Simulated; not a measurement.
# Zr2Re: one candidate structure

Where does Zr2Re go from the start given, cubic Laves (C15) type (Fd-3m, No. 227)?

Program: an electronic-structure code. Level of theory: DFT PBE, scalar-relativistic, plane waves, PAW. These are calculated values, not measurements.

### Step 1. The structure to begin with

The structure is cubic, space group Fd-3m (No. 227). Conventional cell: a = 7.231 Å, b = 7.231 Å, c = 7.231 Å, α = 90.00°, β = 90.00°, γ = 90.00°. Around Zr (site symmetry -3m) lie 6 Zr at 2.56 Å. Re (site symmetry -43m) has 12 Zr at 3.00 Å and 4 Re at 3.13 Å as nearest neighbours.

Coordinates:

```
CELL_PARAMETERS angstrom
0.00000 3.61538 3.61538
3.61538 0.00000 3.61538
3.61538 3.61538 0.00000
ATOMIC_POSITIONS crystal
Zr 0.62500 0.62500 0.62500
Zr 0.12500 0.62500 0.62500
Zr 0.62500 0.62500 0.12500
Zr 0.62500 0.12500 0.62500
Re 0.00000 0.00000 0.00000
Re 0.25000 0.25000 0.25000
```

### Step 2. Quick check of gap, pressure and forces

input.yaml

```yaml
crystal:
  lattice:
    - [0.0, 3.6153838832, 3.6153838832]
    - [3.6153838832, 0.0, 3.6153838832]
    - [3.6153838832, 3.6153838832, 0.0]
  atoms:
    - { symbol: Zr, position: [0.625, 0.625, 0.625] }
    - { symbol: Zr, position: [0.125, 0.625, 0.625] }
    - { symbol: Zr, position: [0.625, 0.625, 0.125] }
    - { symbol: Zr, position: [0.625, 0.125, 0.625] }
    - { symbol: Re, position: [0.0, 0.0, 0.0] }
    - { symbol: Re, position: [0.25, 0.25, 0.25] }
basis:
  ecutwfc: 420
kpoints:
  mp_grid: { grid: [4, 4, 4] }
hamiltonian:
  xc: pbe
scf:
  occupations: { method: gaussian, width: 0.1 }
  lower_state_search: "off"
output:
  forces: true
  stress: true
  eigenvalues: true
```

Run with:

```sh
dft run input.yaml --threads 1 --pin off --max-ram 2560MiB --backend cpu --events-out ev --progress --plain --runs-dir out
```

What it wrote, cut to the lines that bear on the results:

```text
Warning: RAYON_NUM_THREADS=1 ignored (pool sized by the plan → 1); use --threads N
[...]
Pseudopotentials: kind: paw
Pseudopotential: Zr, paw, valence charge 12, recommended cutoff 420 eV (normal), Zr.paw
Pseudopotential: Re, paw, valence charge 15, recommended cutoff 420 eV (normal), Re.paw
Functional definition: PBE
[...]
Crystal: 6 atoms, lattice volume = 94.513 Å³
Basis set: ecut = 420 eV, 1837 PW (Γ), exchange–correlation on 72×72×72 points (8 copies of the dense FFT grid, shifted against one another)
Bands: 47, of which v1, the nominal top of the filled ones, is band 39 counted from 1 (38 counted from 0)
Symmetry: 48 space group operations
Space group: Fd-3m (ITA 227), of the structure as read, at distance tolerance 4.6e-5 Å
[...]
SCF converged after 6 iterations
Free energy (F): -38464.533188 eV
[...]
E sigma→0 (E₀):  -38464.518760 eV
Entropy (-TS):   -0.028856 eV (-4.809 meV/atom)
Fermi energy:    21.163321 eV
[...]
--- Forces (eV/Å), atoms counted from 1 ---
  atom   1  Zr     0.00000000     0.00000000     0.00000000
  atom   2  Zr     0.00000000    -0.00000000     0.00000000
  atom   3  Zr     0.00000000    -0.00000000    -0.00000000
  atom   4  Zr     0.00000000    -0.00000000     0.00000000
  atom   5  Re     0.00000000    -0.00000000     0.00000000
  atom   6  Re     0.00000000     0.00000000     0.00000000
[...]
--- Stress (GPa, compression-positive) ---
       44.558677      -0.000000       0.000000
       -0.000000      44.558677      -0.000000
       -0.000000      -0.000000      44.558677
  P = ⅓ Tr σ = 44.5587 GPa (445.587 kbar)
--- Band table (eV; the first three rows and the last of 8) ---
[...]
```

Wall time 2.7 s (1 thread of Arm Neoverse V1, shared host); peak memory 0.36 GiB.

The probe gives pressure 44.6 GPa, largest force 0.00 eV/Å, gap on this mesh none (metal). Stress or forces are large, so a loose relaxation on a coarse mesh comes first.

### Step 3. Coarse relaxation

Edit input.yaml of step 2 so:

```diff
@@ -25 +25,6 @@
   eigenvalues: true
+relax:
+  adjacent_minimum: "off"
+  f_tol: 0.04
+  max_steps: 70
+  cell: { stress_tol: 0.4 }
```

Run with:

```sh
dft run input.yaml --threads 1 --pin off --max-ram 2560MiB --backend cpu --events-out ev --progress --plain --runs-dir out
```

What it wrote:

```text
Warning: RAYON_NUM_THREADS=1 ignored (pool sized by the plan → 1); use --threads N
Engine: dft, aarch64-unknown-linux-gnu
Pseudopotentials: kind: paw
Pseudopotential: Zr, paw, valence charge 12, recommended cutoff 420 eV (normal), Zr.paw
Pseudopotential: Re, paw, valence charge 15, recommended cutoff 420 eV (normal), Re.paw
Functional definition: PBE
  parameter kappa = 0.804
  parameter beta = 0.06672455060314922
  exchange = pbe_x(kappa = kappa, mu = beta*pi^2/3)
  correlation = pbe_c(beta = beta)
Crystal: 6 atoms, lattice volume = 94.513 Å³
Basis set: ecut = 420 eV, 1837 PW (Γ), exchange–correlation on 72×72×72 points (8 copies of the dense FFT grid, shifted against one another)
Bands: 47, of which v1, the nominal top of the filled ones, is band 39 counted from 1 (38 counted from 0)
Symmetry: 48 space group operations
Space group: Fd-3m (ITA 227), of the structure as read, at distance tolerance 4.6e-5 Å
k-points: 8 of 64
Non-local potential: Zr, projectors of the file, l = 0: 3, l = 1: 2, l = 2: 2, l = 3: 2
Non-local potential: Re, projectors of the file, l = 0: 3, l = 1: 2, l = 2: 2, l = 3: 1
PAW form: soft (Blöchl's): semilocal exchange-correlation on the pseudo side does not see the compensation charge
PAW one-centre angular grid: Zr, 590 points (default); XC on 64 Gauss nodes
PAW one-centre angular grid: Re, 590 points (default); XC on 64 Gauss nodes
Initial density: superposition of atomic densities (neutral atoms: chi_scale 0, normalization atom), corrected by the library's trained network
Initial wavefunctions: pseudopotential atomic-orbital guess
Functional: x = pbe(κ = 0.804, μ = 0.2195149727645171), c = pbe(β = 0.06672455060314922)
SCF iter   1: F=—  HF=-38464.744116 eV  |F-HF|=—  |Δ(HF+E_count)|=         —  Δρ=2.73e-2  dr2=1.99e0  ethr=1.77e-3  ⟨swp⟩=5.0  Hψ=1256  notcnv=0
preconditioner: auto → Resta (q_TF=auto, 2.642 Å⁻¹)  ε∞=4.8  [insulator: Δε(μ)=0.177 eV  Ē_g=14.007 eV  σ=0.100 eV  W_gap=0.64  n_scr=26 (ndim 8)  ℏωp=27.5 eV  f_vac=0.000  D(μ)=4.93/eV (n_scr^D=58)  ε∞_Penn≈4.8]
SCF iter   2: F=—  HF=-38464.575628 eV  |F-HF|=—  |Δ(HF+E_count)|=   1.68e-1  Δρ=1.15e-2  dr2=3.55e-1  ethr=1.77e-3  ⟨swp⟩=1.0  Hψ=440  notcnv=0  defer=2
preconditioner: auto → Kerker (q_TF=auto, 2.642 Å⁻¹)  [metal: Δε(μ)=0.096 eV  Ē_g=13.951 eV  σ=0.100 eV  W_gap=0.46  n_scr=26 (ndim 8)  ℏωp=27.5 eV  f_vac=0.000  D(μ)=5.33/eV (n_scr^D=58)]
SCF iter   3: F=—  HF=-38464.533483 eV  |F-HF|=—  |Δ(HF+E_count)|=   4.21e-2  Δρ=1.30e-3  dr2=1.96e-3  ethr=4.55e-4  ⟨swp⟩=2.0  Hψ=447  notcnv=0  defer=15
SCF iter   4: F=—  HF=-38464.533177 eV  |F-HF|=—  |Δ(HF+E_count)|=   3.05e-4  Δρ=2.23e-4  dr2=5.54e-5  ethr=2.51e-6  ⟨swp⟩=2.0  Hψ=505  notcnv=0  defer=17
SCF iter   5: F=—  HF=-38464.533188 eV  |F-HF|=—  |Δ(HF+E_count)|=   1.04e-5  Δρ=3.80e-5  dr2=7.30e-7  ethr=7.10e-8  ⟨swp⟩=2.0  Hψ=471  notcnv=0  defer=19
SCF iter   6: F=-38464.533188 eV  HF=-38464.533188 eV  |F-HF|=9.23e-9  |Δ(HF+E_count)|=   1.16e-7  Δρ=5.98e-6  dr2=2.83e-8  ethr=1.28e-10  ⟨swp⟩=10.4  Hψ=1630  notcnv=0
SCF 1 converged in 6 iterations: F = -38464.533188 eV  dr2 = 2.83e-8
relax step   1: F+E_penalty+E_count = -38464.53318797 eV  Δ(F+E_penalty+E_count) = +0.000e0 eV  max|allowed force component| = 4.626e-18 eV/Å  Δτ_max = 0.0000 Å  P = +44.559 GPa  Ω = 94.513 Å³  (6 SCF iters, dr2 threshold 1.00e-7 eV, accepted)
Crystal: 6 atoms, lattice volume = 109.021 Å³
Basis set: ecut = 420 eV, 2109 PW (Γ), exchange–correlation on 72×72×72 points (8 copies of the dense FFT grid, shifted against one another)
Initial density: handed on by an earlier stage of this run
Initial wavefunctions: those handed on with the density
SCF iter   1: F=—  HF=-38467.772059 eV  |F-HF|=—  |Δ(HF+E_count)|=         —  Δρ=5.47e-2  dr2=1.12e1  ethr=3.10e-3  ⟨swp⟩=7.4  Hψ=1254  notcnv=0
preconditioner: auto → Kerker (q_TF=auto, 2.580 Å⁻¹)  [metal: Δε(μ)=0.057 eV  Ē_g=3.663 eV  σ=0.100 eV  W_gap=0.31  n_scr=26 (ndim 8)  ℏωp=19.5 eV  f_vac=0.000  D(μ)=13.46/eV (n_scr^D=180)]
SCF iter   2: F=—  HF=-38467.247223 eV  |F-HF|=—  |Δ(HF+E_count)|=   5.25e-1  Δρ=3.15e-2  dr2=3.88e0  ethr=3.10e-3  ⟨swp⟩=1.0  Hψ=440  notcnv=0  defer=1
preconditioner: auto → Resta (q_TF=auto, 2.580 Å⁻¹)  ε∞=29.9  [insulator: Δε(μ)=0.123 eV  Ē_g=3.626 eV  σ=0.100 eV  W_gap=0.61  n_scr=26 (ndim 8)  ℏωp=19.5 eV  f_vac=0.000  D(μ)=5.92/eV (n_scr^D=58)  ε∞_Penn≈29.9]
SCF iter   3: F=—  HF=-38466.909131 eV  |F-HF|=—  |Δ(HF+E_count)|=   3.38e-1  Δρ=8.25e-3  dr2=2.27e-1  ethr=3.10e-3  ⟨swp⟩=2.1  Hψ=493  notcnv=0  defer=2
SCF iter   4: F=—  HF=-38466.891581 eV  |F-HF|=—  |Δ(HF+E_count)|=   1.75e-2  Δρ=3.00e-3  dr2=2.89e-2  ethr=2.91e-4  ⟨swp⟩=1.5  Hψ=447  notcnv=0  defer=14
SCF iter   5: F=—  HF=-38466.889456 eV  |F-HF|=—  |Δ(HF+E_count)|=   2.12e-3  Δρ=5.15e-4  dr2=6.44e-4  ethr=3.71e-5  ⟨swp⟩=1.5  Hψ=383  notcnv=0  defer=14
SCF iter   6: F=—  HF=-38466.889380 eV  |F-HF|=—  |Δ(HF+E_count)|=   7.67e-5  Δρ=1.48e-4  dr2=4.63e-5  ethr=8.26e-7  ⟨swp⟩=1.5  Hψ=371  notcnv=0  defer=14
SCF iter   7: F=—  HF=-38466.889392 eV  |F-HF|=—  |Δ(HF+E_count)|=   1.26e-5  Δρ=1.50e-5  dr2=1.86e-7  ethr=7.69e-10  ⟨swp⟩=9.0  Hψ=1685  notcnv=0
SCF iter   8: F=-38466.889392 eV  HF=-38466.889392 eV  |F-HF|=2.88e-9  |Δ(HF+E_count)|=   2.46e-8  Δρ=3.40e-6  dr2=8.93e-9  ethr=2.39e-10  ⟨swp⟩=2.0  Hψ=1115  notcnv=0
SCF 2 converged in 8 iterations: F = -38466.889392 eV  dr2 = 8.93e-9
relax step   2: F+E_penalty+E_count = -38466.88939227 eV  Δ(F+E_penalty+E_count) = -2.356e0 eV  max|allowed force component| = 2.506e-17 eV/Å  Δτ_max = 0.0000 Å  P = +11.267 GPa  Ω = 109.021 Å³  energy of the carried Pulay correction = -7.894e-3 eV  (8 SCF iters, dr2 threshold 6.00e-7 eV, accepted)
Crystal: 6 atoms, lattice volume = 114.984 Å³
Basis set: ecut = 420 eV, 2229 PW (Γ), exchange–correlation on 72×72×72 points (8 copies of the dense FFT grid, shifted against one another)
iter 1 solved again at ethr=1.69e-3 eV; its pass at ethr=3.10e-3 eV (dr2=1.32e0 eV) is discarded
SCF iter   1: F=—  HF=-38467.250498 eV  |F-HF|=—  |Δ(HF+E_count)|=         —  Δρ=1.82e-2  dr2=1.33e0  ethr=1.69e-3  ⟨swp⟩=1.1  Hψ=1620  notcnv=0
preconditioner: auto → Resta (q_TF=auto, 2.557 Å⁻¹)  ε∞=32.3  [insulator: Δε(μ)=0.143 eV  Ē_g=3.390 eV  σ=0.100 eV  W_gap=0.69  n_scr=26 (ndim 8)  ℏωp=19.0 eV  f_vac=0.000  D(μ)=5.19/eV (n_scr^D=58)  ε∞_Penn≈32.3]
SCF iter   2: F=—  HF=-38467.161010 eV  |F-HF|=—  |Δ(HF+E_count)|=   8.95e-2  Δρ=8.24e-3  dr2=2.92e-1  ethr=1.69e-3  ⟨swp⟩=1.0  Hψ=376  notcnv=0
SCF iter   3: F=—  HF=-38467.135373 eV  |F-HF|=—  |Δ(HF+E_count)|=   2.56e-2  Δρ=1.19e-3  dr2=1.07e-3  ethr=3.74e-4  ⟨swp⟩=1.5  Hψ=395  notcnv=0
SCF iter   4: F=—  HF=-38467.135379 eV  |F-HF|=—  |Δ(HF+E_count)|=   5.66e-6  Δρ=2.24e-4  dr2=1.17e-4  ethr=1.37e-6  ⟨swp⟩=2.0  Hψ=536  notcnv=0
SCF iter   5: F=—  HF=-38467.135392 eV  |F-HF|=—  |Δ(HF+E_count)|=   1.36e-5  Δρ=5.83e-5  dr2=6.55e-6  ethr=1.50e-7  ⟨swp⟩=2.0  Hψ=409  notcnv=0
SCF iter   6: F=-38467.135392 eV  HF=-38467.135392 eV  |F-HF|=6.70e-8  |Δ(HF+E_count)|=   1.58e-7  Δρ=8.54e-6  dr2=1.22e-7  ethr=7.69e-10  ⟨swp⟩=7.8  Hψ=1411  notcnv=0
SCF 3 converged in 6 iterations: F = -38467.135392 eV  dr2 = 1.22e-7
relax step   3: F+E_penalty+E_count = -38467.13539199 eV  Δ(F+E_penalty+E_count) = -2.460e-1 eV  max|allowed force component| = 3.354e-17 eV/Å  Δτ_max = 0.0000 Å  P = +2.471 GPa  Ω = 114.984 Å³  energy of the carried Pulay correction = -1.082e-2 eV  (6 SCF iters, dr2 threshold 6.00e-7 eV, accepted)
Crystal: 6 atoms, lattice volume = 116.778 Å³
Basis set: ecut = 420 eV, 2277 PW (Γ), exchange–correlation on 72×72×72 points (8 copies of the dense FFT grid, shifted against one another)
iter 1 solved again at ethr=1.49e-4 eV; its pass at ethr=3.10e-3 eV (dr2=1.16e-1 eV) is discarded
SCF iter   1: F=—  HF=-38467.159191 eV  |F-HF|=—  |Δ(HF+E_count)|=         —  Δρ=5.43e-3  dr2=1.19e-1  ethr=1.49e-4  ⟨swp⟩=1.0  Hψ=1636  notcnv=0
preconditioner: auto → Resta (q_TF=auto, 2.551 Å⁻¹)  ε∞=33.2  [insulator: Δε(μ)=0.103 eV  Ē_g=3.316 eV  σ=0.100 eV  W_gap=0.53  n_scr=26 (ndim 8)  ℏωp=18.8 eV  f_vac=0.000  D(μ)=6.02/eV (n_scr^D=58)  ε∞_Penn≈33.2]
SCF iter   2: F=—  HF=-38467.151427 eV  |F-HF|=—  |Δ(HF+E_count)|=   7.76e-3  Δρ=2.37e-3  dr2=2.44e-2  ethr=1.49e-4  ⟨swp⟩=1.0  Hψ=376  notcnv=0
preconditioner: auto → Kerker (q_TF=auto, 2.551 Å⁻¹)  [metal: Δε(μ)=0.089 eV  Ē_g=3.314 eV  σ=0.100 eV  W_gap=0.47  n_scr=26 (ndim 8)  ℏωp=18.8 eV  f_vac=0.000  D(μ)=6.42/eV (n_scr^D=58)]
SCF iter   3: F=—  HF=-38467.149456 eV  |F-HF|=—  |Δ(HF+E_count)|=   1.97e-3  Δρ=3.71e-4  dr2=1.07e-4  ethr=3.12e-5  ⟨swp⟩=1.4  Hψ=395  notcnv=0
SCF iter   4: F=—  HF=-38467.149470 eV  |F-HF|=—  |Δ(HF+E_count)|=   1.37e-5  Δρ=7.73e-5  dr2=1.70e-5  ethr=1.37e-7  ⟨swp⟩=2.4  Hψ=635  notcnv=0
SCF iter   5: F=—  HF=-38467.149469 eV  |F-HF|=—  |Δ(HF+E_count)|=   9.09e-7  Δρ=2.18e-5  dr2=1.19e-6  ethr=2.18e-8  ⟨swp⟩=2.0  Hψ=423  notcnv=0
SCF iter   6: F=-38467.149469 eV  HF=-38467.149469 eV  |F-HF|=1.82e-8  |Δ(HF+E_count)|=   6.39e-8  Δρ=3.39e-6  dr2=2.55e-8  ethr=7.69e-10  ⟨swp⟩=4.5  Hψ=1131  notcnv=0
SCF 4 converged in 6 iterations: F = -38467.149469 eV  dr2 = 2.55e-8
relax step   4: F+E_penalty+E_count = -38467.14946915 eV  Δ(F+E_penalty+E_count) = -1.408e-2 eV  max|allowed force component| = 3.662e-17 eV/Å  Δτ_max = 0.0000 Å  P = +0.222 GPa  Ω = 116.778 Å³  energy of the carried Pulay correction = -1.167e-2 eV  (6 SCF iters, dr2 threshold 6.00e-7 eV, accepted)
Basis set: ecut = 420 eV, 2277 PW (Γ), exchange–correlation on 80×80×80 points (8 copies of the dense FFT grid, shifted against one another)
Initial wavefunctions: pseudopotential atomic-orbital guess (no wavefunctions were taken with the density)
iter 1 solved again at ethr=3.19e-7 eV; its pass at ethr=3.10e-3 eV (dr2=2.48e-4 eV) is discarded
SCF iter   1: F=—  HF=-38467.163839 eV  |F-HF|=—  |Δ(HF+E_count)|=         —  Δρ=3.84e-4  dr2=1.90e-5  ethr=3.19e-7  ⟨swp⟩=3.0  Hψ=2072  notcnv=0
preconditioner: auto → Kerker (q_TF=auto, 2.551 Å⁻¹)  [metal: Δε(μ)=0.075 eV  Ē_g=3.310 eV  σ=0.100 eV  W_gap=0.40  n_scr=26 (ndim 8)  ℏωp=18.8 eV  f_vac=0.000  D(μ)=6.82/eV (n_scr^D=64)]
SCF iter   2: F=—  HF=-38467.163886 eV  |F-HF|=—  |Δ(HF+E_count)|=   4.63e-5  Δρ=2.05e-4  dr2=5.39e-6  ethr=2.43e-8  ⟨swp⟩=2.0  Hψ=686  notcnv=0
SCF iter   3: F=—  HF=-38467.163909 eV  |F-HF|=—  |Δ(HF+E_count)|=   2.36e-5  Δρ=8.77e-6  dr2=2.80e-8  ethr=6.91e-9  ⟨swp⟩=2.0  Hψ=688  notcnv=0
iter 4 did not close the SCF: its close was put off for the readings that it lacked (scf_convergence_deferred on its scf_iter line)
SCF iter   4: F=-38467.163909 eV  HF=-38467.163909 eV  |F-HF|=1.31e-10  |Δ(HF+E_count)|=   1.08e-8  Δρ=8.60e-7  dr2=6.40e-10  ethr=3.59e-11  ⟨swp⟩=2.6  Hψ=697  notcnv=0
iter 5 did not close the SCF: its close was put off for the readings that it lacked (scf_convergence_deferred on its scf_iter line)
SCF iter   5: F=-38467.163909 eV  HF=-38467.163909 eV  |F-HF|=1.46e-11  |Δ(HF+E_count)|=  3.64e-11  Δρ=1.96e-7  dr2=6.02e-11  ethr=1.00e-12  ⟨swp⟩=1.0  Hψ=376  notcnv=0
SCF iter   6: F=-38467.163909 eV  HF=-38467.163909 eV  |F-HF|=7.28e-12  |Δ(HF+E_count)|=  7.28e-12  Δρ=2.38e-8  dr2=7.58e-13  ethr=1.00e-12  ⟨swp⟩=2.6  Hψ=992  notcnv=0
SCF 5 converged in 6 iterations: F = -38467.163909 eV  dr2 = 7.58e-13
relax step   5: F+E_penalty+E_count = -38467.16390944 eV  Δ(F+E_penalty+E_count) = -1.444e-2 eV  max|allowed force component| = 4.664e-17 eV/Å  Δτ_max = 0.0000 Å  P = +0.317 GPa  Ω = 116.778 Å³  stress off target by 3.17e-1 GPa  SCF on the basis re-selected at this cell (its energy is not comparable with the rows above)  (6 SCF iters)
basis re-selected at this cell: Δ(F+E_penalty+E_count) = -1.444e-2 eV, ΔP = +0.094 GPa vs the last step (what re-selecting the basis moved, of the pressure what is left beyond the Pulay correction that the steps carried, after the strain that the cell walked since its last selection, with what the two solves' SCF thresholds leave and, on support functions, any second-order correction that the steps lacked; it is no measure of the basis error at this ecutwfc). The dense FFT grid was sized anew with the basis: this SCF ran on 40×40×40 points, the steps before it on 36×36×36, so part of this shift can come from that change (see relax.cell in the input reference). This SCF's stress stands 3.17e-1 GPa from its target on what of the cell is left free (relax.cell.stress_tol is 4.00e-1 GPa) and its largest allowed force component is 4.66e-17 eV/Å (relax.f_tol is 4.00e-2 eV/Å): within both
SCF converged after 6 iterations
Free energy (F): -38467.163909 eV
Harris-Foulkes:  -38467.163909 eV  (|F-HF|=7.28e-12)
Internal energy: -38467.129821 eV  (E = F + TS)
E sigma→0 (E₀):  -38467.146865 eV
Entropy (-TS):   -0.034088 eV (-5.681 meV/atom)
Fermi energy:    16.574705 eV
--- Per-component energies (eV) ---
  E_band       = -584.595350
  E_kinetic    = 2413.546439
  E_local      = -4268.242178  (includes V_loc(G=0)·N_el)
  E_nonlocal   = 427.164569
  E_hartree    = 1411.552870
  E_xc         = -1452.185786
  E_vxc        = -1369.313540  (∫ρ·V_xc dr)
  E_paw        = -29136.526422  (= ΣΔE_a)
  E_vpaw       = -610.856343  (= ΣTr[D̂ρ^β])
  E_aug_tail   = -0.000044  (compensation charges beyond the density's cutoff)
  E_ewald      = -7862.439268
  E_smearing   = -0.034088  (= −TS)
  E_closure    = 0.000000  (closes the sum)
  Σ components = -38467.163909   (vs F -38467.163909, Δ=0.00e0)
--- Forces (eV/Å), atoms counted from 1 ---
  atom   1  Zr     0.00000000     0.00000000     0.00000000
  atom   2  Zr     0.00000000    -0.00000000     0.00000000
  atom   3  Zr     0.00000000    -0.00000000     0.00000000
  atom   4  Zr     0.00000000     0.00000000     0.00000000
  atom   5  Re    -0.00000000    -0.00000000    -0.00000000
  atom   6  Re     0.00000000     0.00000000     0.00000000
  max |Σ_I F_I| component: 1.62e-17 eV/Å
--- Stress (GPa, compression-positive) ---
        0.316892      -0.000000      -0.000000
       -0.000000       0.316892       0.000000
       -0.000000       0.000000       0.316892
  P = ⅓ Tr σ = 0.3169 GPa (3.169 kbar)
--- Band table (eV; the first three rows and the last of 8) ---
  k-point 0: bands = ["-63.1509", "-63.1469", "-31.6489", "-31.1121", "-31.1121", "-31.1121", "-24.9454", "-24.9454", "-24.9454", "-24.9070", "-24.9070", "-24.9070", "-11.5874", "-10.1844", "-10.1844", "-10.1844", "-9.7271", "-9.7271", "-8.6727", "-8.6727", "-8.6727", "-8.4641", "-8.4641", "-8.4641", "10.3851", "12.2536", "13.8002", "13.8002", "13.8002", "14.4775", "14.4775", "14.4775", "15.1860", "15.1860", "15.6419", "15.6419", "16.0448", "16.0448", "16.0448", "17.3157", "17.3157", "17.3157", "17.4218", "17.4218", "18.8431", "21.2126", "21.2126"]
  k-point 1: bands = ["-63.1505", "-63.1473", "-31.5958", "-31.1718", "-31.1124", "-31.1124", "-24.9474", "-24.9474", "-24.9438", "-24.9076", "-24.9050", "-24.9050", "-11.3545", "-10.1114", "-10.0808", "-10.0808", "-9.6528", "-9.6528", "-8.8691", "-8.8535", "-8.8535", "-8.6723", "-8.4959", "-8.4959", "11.0322", "12.8125", "13.5122", "14.0106", "14.0106", "14.1493", "14.6345", "14.6345", "15.3279", "15.3279", "15.7915", "15.8502", "15.8502", "16.1582", "16.1582", "17.1588", "17.1588", "17.3168", "17.6073", "17.6073", "19.4157", "20.4531", "20.4707"]
  k-point 2: bands = ["-63.1499", "-63.1479", "-31.5209", "-31.2532", "-31.1127", "-31.1127", "-24.9493", "-24.9493", "-24.9407", "-24.9097", "-24.9032", "-24.9032", "-11.0821", "-9.9915", "-9.9915", "-9.7246", "-9.6245", "-9.3468", "-9.3468", "-9.2712", "-9.2712", "-8.6719", "-8.5079", "-8.5079", "12.2754", "12.6015", "13.1303", "14.2621", "14.2621", "14.3452", "14.9648", "14.9648", "15.0827", "15.0827", "16.2039", "16.2039", "16.3584", "16.4630", "16.4630", "16.6767", "16.6767", "17.0491", "17.8858", "18.8615", "18.8615", "18.9743", "18.9743"]
  k-point 7: bands = ["-63.1489", "-63.1489", "-31.3887", "-31.3887", "-31.1134", "-31.1134", "-24.9515", "-24.9515", "-24.9260", "-24.9260", "-24.8997", "-24.8997", "-10.4948", "-10.4948", "-9.7905", "-9.7905", "-9.4311", "-9.4311", "-9.3736", "-9.3736", "-8.9164", "-8.9164", "-8.7180", "-8.7180", "12.8546", "12.8546", "13.9063", "13.9063", "14.6893", "14.6893", "14.9426", "14.9426", "15.5071", "15.5071", "15.6190", "15.6190", "16.2271", "16.2271", "16.4093", "16.4093", "17.0332", "17.0332", "18.2016", "18.2016", "18.4441", "18.4441", "19.4590"]
--- Relaxed structure (4 steps of the walk, 4 accepted, 1 SCFs on fresh bases) ---
  F+E_penalty+E_count = -38467.16390944 eV   max|allowed force component| = 4.664e-17 eV/Å   (the final SCF, on the basis selected at the relaxed cell)
  cell:  # Å, volume = 116.7775 Å³
    - [-2.4352295633780295e-34, 3.8795060395253067, 3.8795060395253067]
    - [3.8795060395253067, 3.184607520559788e-36, 3.8795060395253067]
    - [3.8795060395253067, 3.8795060395253067, 7.812240323873129e-35]
  atoms:
    - { symbol: Zr, position: [0.625, 0.625, 0.625] }
    - { symbol: Zr, position: [0.125, 0.625, 0.625] }
    - { symbol: Zr, position: [0.625, 0.625, 0.125] }
    - { symbol: Zr, position: [0.625, 0.125, 0.625] }
    - { symbol: Re, position: [-1.0676047498309802e-35, 1.2652879249485736e-35, 5.473858679425763e-36] }
    - { symbol: Re, position: [0.25, 0.25, 0.25] }
```

Run time: 16 s. Hardware: 1 thread of Arm Neoverse V1, shared host; peak memory 0.4 GiB.

Relaxation path:

```
step  E - E(step 1) (eV/cell)  largest force component (eV/Å)  pressure (GPa)  volume (Å³)
   1                   0.0000                          0.0000           44.56        94.51
   2                  -2.3562                          0.0000           11.27       109.02
   3                  -2.6022                          0.0000            2.47       114.98
   4                  -2.6163                          0.0000            0.22       116.78
   5                  -2.6307                          0.0000            0.32       116.78
```

Step 1 is the start. Step 5 repeats the geometry before it on a plane-wave basis chosen anew for that cell, so its energy need not be comparable with the rows above.

Lengths and angles in the start's conventional setting:

|  | before | after | change |
| --- | --- | --- | --- |
| a (Å) | 7.231 | 7.759 | +7.3 % |
| b (Å) | 7.231 | 7.759 | +7.3 % |
| c (Å) | 7.231 | 7.759 | +7.3 % |
| volume (Å³/atom) | 15.75 | 19.46 | +23.6 % |
| shortest distance (Å) | 2.556 | 2.743 | +7.3 % |
| space group (0.01 Å) | Fd-3m | Fd-3m | same |

Forces and stress were held to the start's 48 operations: a distortion of lower symmetry was not tested.

(Part 1 of 2 ends here.)
